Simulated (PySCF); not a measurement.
# FeF₆: ligand-field states, part 2 of 2

PySCF 2.14.0. Atoms count from 0. Earlier steps stand in the parts before.

## 6. Ligand-field states: state-averaged CASSCF (polar angle and twist at [52, 30]°)

Job settings and geometry (Å):

```
{"job": {"kind": "lf", "basis": {"metal": "x2c-TZVPall", "ligand": "x2c-SVPall"}, "nevpt": true, "reuse": true}, "charge": 0, "metal": "Fe", "open_shell": "d2"}
Fe     0.000000     0.000000     0.000000
F      1.271137    -0.340600     1.028155
F     -0.340600     1.271137     1.028155
F     -0.930537    -0.930537     1.028155
F      1.271137     0.340600    -1.028155
F     -0.930537     0.930537    -1.028155
F     -0.340600    -1.271137    -1.028155
```

Level: state-averaged CASSCF of the metal d shell, SC-NEVPT2 on the averaged canonical orbitals, state-interaction spin-orbit coupling.

The log of the run:

```text
basis functions 132, electrons 80, active (2e, 5o)
start from the orbitals of the previous structure
stage 1: DIIS on the effective Fock matrix, level shift 0.30
cycle   1  E = -1863.6573801154  dE = -1.864e+03  max|g| = 1.438e+00
cycle   2  E = -1866.9754450333  dE = -3.318e+00  max|g| = 3.662e-01
cycle   3  E = -1866.9127397241  dE =  6.271e-02  max|g| = 7.784e-01
cycle   4  E = -1867.1401231983  dE = -2.274e-01  max|g| = 1.456e-01
cycle   5  E = -1867.1626765867  dE = -2.255e-02  max|g| = 2.191e-01
cycle   6  E = -1866.9792535408  dE =  1.834e-01  max|g| = 6.736e-01
cycle   7  E = -1866.1760395337  dE =  8.032e-01  max|g| = 1.562e+00
cycle   8  E = -1864.8349562474  dE =  1.341e+00  max|g| = 2.447e+00
cycle   9  E = -1863.7536115157  dE =  1.081e+00  max|g| = 2.965e+00
cycle  10  E = -1863.0151168422  dE =  7.385e-01  max|g| = 3.307e+00
cycle  11  E = -1862.7456364466  dE =  2.695e-01  max|g| = 3.443e+00
cycle  12  E = -1862.7077305065  dE =  3.791e-02  max|g| = 2.854e+00
cycle  13  E = -1862.8429135540  dE = -1.352e-01  max|g| = 3.381e+00
cycle  14  E = -1862.9026831312  dE = -5.977e-02  max|g| = 3.355e+00
cycle  15  E = -1863.0912133923  dE = -1.885e-01  max|g| = 3.248e+00
stage 2: quasi-Newton rotations from the point of smallest gradient
cycle  17  E = -1867.1725767662  dE = -3.245e-02  max|g| = 7.081e-02
cycle  19  E = -1867.1795083793  dE = -6.932e-03  max|g| = 4.824e-02
cycle  20  E = -1867.1861793028  dE = -6.671e-03  max|g| = 3.705e-02
cycle  21  E = -1867.1870612611  dE = -8.820e-04  max|g| = 7.928e-03
cycle  22  E = -1867.1872463257  dE = -1.851e-04  max|g| = 4.039e-03
cycle  23  E = -1867.1873226671  dE = -7.634e-05  max|g| = 5.136e-03
cycle  24  E = -1867.1873516308  dE = -2.896e-05  max|g| = 2.868e-03
cycle  25  E = -1867.1873627803  dE = -1.115e-05  max|g| = 8.045e-04
cycle  26  E = -1867.1873650234  dE = -2.243e-06  max|g| = 7.499e-04
cycle  27  E = -1867.1873658601  dE = -8.368e-07  max|g| = 5.045e-04
cycle  28  E = -1867.1873660178  dE = -1.576e-07  max|g| = 1.108e-04
cycle  29  E = -1867.1873660464  dE = -2.864e-08  max|g| = 3.560e-05
cycle  30  E = -1867.1873660508  dE = -4.454e-09  max|g| = 1.844e-05
cycle  31  E = -1867.1873660521  dE = -1.270e-09  max|g| = 9.145e-06
converged average energy = -1867.1873660521

 mult deg   label        CASSCF/cm-1   NEVPT2/cm-1
   3   2   3E                  0.1           0.1
   1   1   1A1             13645.8        2970.5
   1   2   1E              12119.0       10870.5
   3   1   3A2              7963.7       18371.5
   1   2   1E              18316.9       24317.6
   1   1   1A1             30016.8       25803.2
   3   2   3E              27445.6       32693.1
   1   2   1E              37640.9       38061.1
   3   1   3A1             31751.6       41021.0
   3   2   3E              38382.3       41995.3
   3   1   3A2             37410.2       43878.3
   1   1   1A1             42634.6       46059.3
   1   2   1E              46252.1       47210.9
   1   1   1A2             51939.2       50167.8
   3   1   3A2             58303.9       61580.5
   1   2   1E              72059.0       65665.3
   1   1   1A1             88702.1       69912.2

spin-orbit levels / cm-1
      0.00  x2  3E 1.00
    252.06  x1  3E 1.00
    252.22  x1  3E 1.00
    506.27  x1  3E 1.00
    518.12  x1  3E 1.00
   3228.15  x1  1A1 1.00
  11129.69  x1  1E 1.00
  11129.85  x1  1E 1.00
  18621.25  x1  3A2 1.00
  18634.43  x2  3A2 1.00
  24576.52  x1  1E 1.00
  24576.58  x1  1E 1.00
  26080.45  x1  1A1 1.00
  32849.81  x1  3E 1.00
  32854.37  x1  3E 1.00
  32956.92  x1  3E 1.00
  32957.20  x1  3E 1.00
  33064.68  x2  3E 1.00
  38314.80  x1  1E 1.00
  38315.21  x1  1E 1.00
  41264.46  x2  3A1 0.99
  41283.77  x1  3A1 1.00
  42097.04  x1  3E 0.99
  42115.43  x1  3E 1.00
  42249.88  x1  3E 0.99
  42250.05  x1  3E 0.99
  42419.67  x2  3E 1.00
  44137.88  x1  3A2 0.99
  44181.74  x2  3A2 0.99
  46345.62  x1  1A1 0.99
```

Run time: 4.4 s. Hardware: 1 thread of AMD EPYC 9R45, shared host; peak memory 0.31 GiB.

Warnings kept with the result: an active orbital is not mainly the metal shell.

An active orbital is only 56 % metal, under the run's own bar for a metal shell, so levels, ζ, ground spin and magnetism of this run may not be those of the metal's shell and are not read here.

## 7. Ligand-field states: state-averaged CASSCF (polar angle and twist at [50, 15]°)

Job settings and geometry (Å):

```
{"job": {"kind": "lf", "basis": {"metal": "x2c-TZVPall", "ligand": "x2c-SVPall"}, "nevpt": true, "reuse": true}, "charge": 0, "metal": "Fe", "open_shell": "d2"}
Fe     0.000000     0.000000     0.000000
F      1.268350    -0.166981     1.073455
F     -0.489565     1.181914     1.073455
F     -0.778785    -1.014932     1.073455
F      1.268350     0.166981    -1.073455
F     -0.778785     1.014932    -1.073455
F     -0.489565    -1.181914    -1.073455
```

Level: state-averaged CASSCF of the metal d shell, SC-NEVPT2 on the averaged canonical orbitals, state-interaction spin-orbit coupling.

The log of the run:

```text
basis functions 132, electrons 80, active (2e, 5o)
start from the orbitals of the previous structure
stage 1: DIIS on the effective Fock matrix, level shift 0.30
cycle   1  E = -1864.1897319080  dE = -1.864e+03  max|g| = 1.496e+00
cycle   2  E = -1867.0187729754  dE = -2.829e+00  max|g| = 3.248e-01
cycle   3  E = -1867.1539614988  dE = -1.352e-01  max|g| = 2.011e-01
cycle   4  E = -1865.4628632863  dE =  1.691e+00  max|g| = 1.008e+00
cycle   5  E = -1864.6278699436  dE =  8.350e-01  max|g| = 1.545e+00
cycle   6  E = -1861.8944629734  dE =  2.733e+00  max|g| = 2.440e+00
cycle   7  E = -1859.4316758175  dE =  2.463e+00  max|g| = 2.445e+00
cycle   8  E = -1858.7271696256  dE =  7.045e-01  max|g| = 2.516e+00
cycle   9  E = -1858.5428127898  dE =  1.844e-01  max|g| = 2.922e+00
cycle  10  E = -1858.6272611996  dE = -8.445e-02  max|g| = 2.458e+00
cycle  11  E = -1858.6318114496  dE = -4.550e-03  max|g| = 3.127e+00
cycle  12  E = -1858.6611260674  dE = -2.931e-02  max|g| = 3.258e+00
cycle  13  E = -1858.7725347059  dE = -1.114e-01  max|g| = 3.271e+00
cycle  14  E = -1858.9637110062  dE = -1.912e-01  max|g| = 3.314e+00
cycle  15  E = -1859.7395071876  dE = -7.758e-01  max|g| = 2.994e+00
stage 2: quasi-Newton rotations from the point of smallest gradient
cycle  18  E = -1867.1753097042  dE = -2.135e-02  max|g| = 7.662e-02
cycle  19  E = -1867.1855368363  dE = -1.023e-02  max|g| = 9.141e-03
cycle  20  E = -1867.1859027837  dE = -3.659e-04  max|g| = 3.967e-03
cycle  21  E = -1867.1859955677  dE = -9.278e-05  max|g| = 1.916e-03
cycle  22  E = -1867.1860020837  dE = -6.516e-06  max|g| = 7.069e-04
cycle  23  E = -1867.1860042729  dE = -2.189e-06  max|g| = 3.837e-04
cycle  24  E = -1867.1860048601  dE = -5.872e-07  max|g| = 2.851e-04
cycle  25  E = -1867.1860050968  dE = -2.367e-07  max|g| = 1.500e-04
cycle  26  E = -1867.1860051627  dE = -6.591e-08  max|g| = 6.451e-05
cycle  27  E = -1867.1860051743  dE = -1.163e-08  max|g| = 2.072e-05
cycle  28  E = -1867.1860051768  dE = -2.512e-09  max|g| = 1.381e-05
cycle  29  E = -1867.1860051775  dE = -7.224e-10  max|g| = 6.056e-06
converged average energy = -1867.1860051775

 mult deg   label        CASSCF/cm-1   NEVPT2/cm-1
   1   1   1A1                 0.0           0.0
   3   2   3E             -13649.9        1185.7
   1   2   1E              -1432.8       11864.2
   3   1   3A2                54.0       25772.6
   1   1   1A1             16440.4       29227.9
   3   2   3E              11211.4       30557.4
   1   2   1E               8082.8       31204.1
   1   2   1E              20690.6       35408.0
   3   1   3A1             17709.2       42325.3
   3   2   3E              23073.2       43250.9
   3   1   3A2             18675.0       43754.3
   1   2   1E              31211.0       48096.9
   1   1   1A1             29210.2       48357.4
   1   1   1A2             38793.6       51757.2
   3   1   3A2             41002.6       58320.6
   1   2   1E              54174.4       61838.0
   1   1   1A1             71078.7       66634.1

spin-orbit levels / cm-1
      0.00  x1  1A1 1.00
    922.95  x2  3E 1.00
   1188.87  x1  3E 1.00
   1188.90  x1  3E 1.00
   1470.25  x1  3E 1.00
   1473.04  x1  3E 1.00
  11878.96  x1  1E 1.00
  11878.99  x1  1E 1.00
  25733.07  x1  3A2 0.98
  25780.92  x2  3A2 1.00
  29277.57  x1  1A1 0.98
  30439.53  x1  3E 1.00
  30456.41  x1  3E 0.99
  30567.61  x1  3E 0.99
  30567.80  x1  3E 0.99
  30708.56  x2  3E 1.00
  31218.71  x2  1E 0.99
  35422.71  x1  1E 1.00
  35422.92  x1  1E 1.00
  42257.38  x2  3A1 0.94 3A2 0.06
  42342.40  x1  3A1 1.00
  43108.22  x1  3E 0.97
  43132.28  x1  3E 1.00
  43237.61  x1  3E 0.98
  43237.66  x1  3E 0.98
  43409.36  x2  3E 1.00
  43787.78  x1  3A2 0.97
  43877.39  x2  3A2 0.93 3A1 0.06
  48140.84  x1  1E 0.99
  48140.90  x1  1E 0.99
```

It took 4.3 s on 1 thread of AMD EPYC 9R45, shared host; peak memory 0.31 GiB.

Warnings kept with the result: an active orbital is not mainly the metal shell.

An active orbital is only 54 % metal, under the run's own bar for a metal shell, so levels, ζ, ground spin and magnetism of this run may not be those of the metal's shell and are not read here.

## 8. Ligand-field states: state-averaged CASSCF (polar angle and twist at [49.1, 0]°)

Job settings and geometry (Å):

```
{"job": {"kind": "lf", "basis": {"metal": "x2c-TZVPall", "ligand": "x2c-SVPall"}, "nevpt": true, "reuse": true}, "charge": 0, "metal": "Fe", "open_shell": "d2"}
Fe     0.000000     0.000000     0.000000
F      1.262275     0.000000     1.093417
F     -0.631138     1.093162     1.093417
F     -0.631138    -1.093162     1.093417
F      1.262275     0.000000    -1.093417
F     -0.631138     1.093162    -1.093417
F     -0.631138    -1.093162    -1.093417
```

With the program's defaults for keys left out, this is: state-averaged CASSCF of the metal d shell, SC-NEVPT2 on the averaged canonical orbitals, state-interaction spin-orbit coupling.

The log of the run:

```text
basis functions 132, electrons 80, active (2e, 5o)
start from the orbitals of the previous structure
stage 1: DIIS on the effective Fock matrix, level shift 0.30
cycle   1  E = -1864.6773571337  dE = -1.865e+03  max|g| = 1.336e+00
cycle   2  E = -1867.0440119434  dE = -2.367e+00  max|g| = 2.547e-01
cycle   3  E = -1867.1678034048  dE = -1.238e-01  max|g| = 9.650e-02
cycle   4  E = -1865.6527035830  dE =  1.515e+00  max|g| = 6.888e-01
cycle   5  E = -1865.5431580104  dE =  1.095e-01  max|g| = 7.785e-01
cycle   6  E = -1865.0804644585  dE =  4.627e-01  max|g| = 1.226e+00
cycle   7  E = -1863.7095148014  dE =  1.371e+00  max|g| = 2.192e+00
cycle   8  E = -1862.0979026040  dE =  1.612e+00  max|g| = 2.179e+00
cycle   9  E = -1860.8919601663  dE =  1.206e+00  max|g| = 2.805e+00
cycle  10  E = -1859.9441624105  dE =  9.478e-01  max|g| = 3.019e+00
cycle  11  E = -1859.2877120003  dE =  6.565e-01  max|g| = 3.099e+00
cycle  12  E = -1858.7249289785  dE =  5.628e-01  max|g| = 3.136e+00
cycle  13  E = -1858.6724244309  dE =  5.250e-02  max|g| = 2.991e+00
cycle  14  E = -1859.6673811839  dE = -9.950e-01  max|g| = 2.190e+00
cycle  15  E = -1860.6952589752  dE = -1.028e+00  max|g| = 2.365e+00
stage 2: quasi-Newton rotations from the point of smallest gradient
cycle  17  E = -1867.1693982815  dE = -1.595e-03  max|g| = 1.887e-01
cycle  18  E = -1867.1799104487  dE = -1.051e-02  max|g| = 4.821e-02
cycle  19  E = -1867.1833555405  dE = -3.445e-03  max|g| = 7.038e-03
cycle  20  E = -1867.1834860544  dE = -1.305e-04  max|g| = 2.516e-03
cycle  21  E = -1867.1835246257  dE = -3.857e-05  max|g| = 1.813e-03
cycle  22  E = -1867.1835336656  dE = -9.040e-06  max|g| = 7.672e-04
cycle  23  E = -1867.1835350763  dE = -1.411e-06  max|g| = 4.755e-04
cycle  24  E = -1867.1835359879  dE = -9.117e-07  max|g| = 2.896e-04
cycle  25  E = -1867.1835361419  dE = -1.540e-07  max|g| = 1.466e-04
cycle  26  E = -1867.1835361701  dE = -2.820e-08  max|g| = 5.567e-05
cycle  27  E = -1867.1835361762  dE = -6.072e-09  max|g| = 1.163e-05
cycle  28  E = -1867.1835361770  dE = -7.385e-10  max|g| = 6.824e-06
converged average energy = -1867.1835361770

 mult deg   label        CASSCF/cm-1   NEVPT2/cm-1
   1   1   1A1'                0.0           0.0
   3   2   3E'            -13521.4        2738.5
   1   2   1E'             -1253.1       13414.0
   3   1   3A2'             3335.5       30091.1
   3   2   3E''            10244.5       30865.9
   1   1   1A1'            16443.5       31575.2
   1   2   1E'              9577.8       35095.0
   1   2   1E''            19450.8       35570.5
   3   1   3A1''           17589.8       43799.2
   3   1   3A2''           15587.2       44080.3
   3   2   3E''            22523.5       44765.5
   1   2   1E''            30489.5       49228.0
   1   1   1A1''           29349.4       50642.1
   1   1   1A2''           38953.4       53328.8
   3   1   3A2'            39743.9       58203.2
   1   2   1E'             52619.4       61259.3
   1   1   1A1'            69554.2       66160.8

spin-orbit levels / cm-1
      0.00  x1  1A1' 1.00
   2463.45  x2  3E' 1.00
   2737.18  x1  3E' 1.00
   2737.21  x1  3E' 1.00
   3027.21  x1  3E' 1.00
   3027.29  x1  3E' 1.00
  13425.86  x1  1E' 1.00
  13425.90  x1  1E' 1.00
  29938.03  x1  3A2' 0.90 1A1' 0.07 3E'' 0.03
  30077.66  x2  3A2' 0.97
  30729.31  x1  3E'' 1.00
  30734.89  x1  3E'' 0.94 1A1' 0.04
  30893.73  x1  3E'' 0.97
  30893.85  x1  3E'' 0.97
  31027.87  x2  3E'' 1.00
  31739.65  x1  1A1' 0.90 3A2' 0.08
  35097.48  x2  1E' 1.00
  35583.64  x1  1E'' 1.00
  35583.79  x1  1E'' 1.00
  43496.77  x2  3A1'' 0.65 3A2'' 0.35
  43812.81  x1  3A1'' 1.00
  44093.16  x1  3A2'' 1.00
  44420.16  x2  3A2'' 0.65 3A1'' 0.35
  44643.81  x1  3E'' 1.00
  44648.29  x1  3E'' 1.00
  44748.62  x1  3E'' 0.99
  44748.65  x1  3E'' 0.99
  44912.59  x2  3E'' 1.00
  49275.45  x1  1E'' 0.99
  49275.47  x1  1E'' 0.99
```

It took 4.2 s on 1 thread of AMD EPYC 9R45, shared host; peak memory 0.31 GiB.

Warnings kept with the result: an active orbital is not mainly the metal shell.

An active orbital is only 54 % metal, under the run's own bar for a metal shell, so levels, ζ, ground spin and magnetism of this run may not be those of the metal's shell and are not read here.

## 9. Results

What follows sums up all 2 parts.

| quantity | value |
| --- | --- |
| ligand-field states | no level gives a usable value |

Steps 2, 3, 4, 5, 6, 7, 8 are set aside: its active space failed the test for the metal's shell.
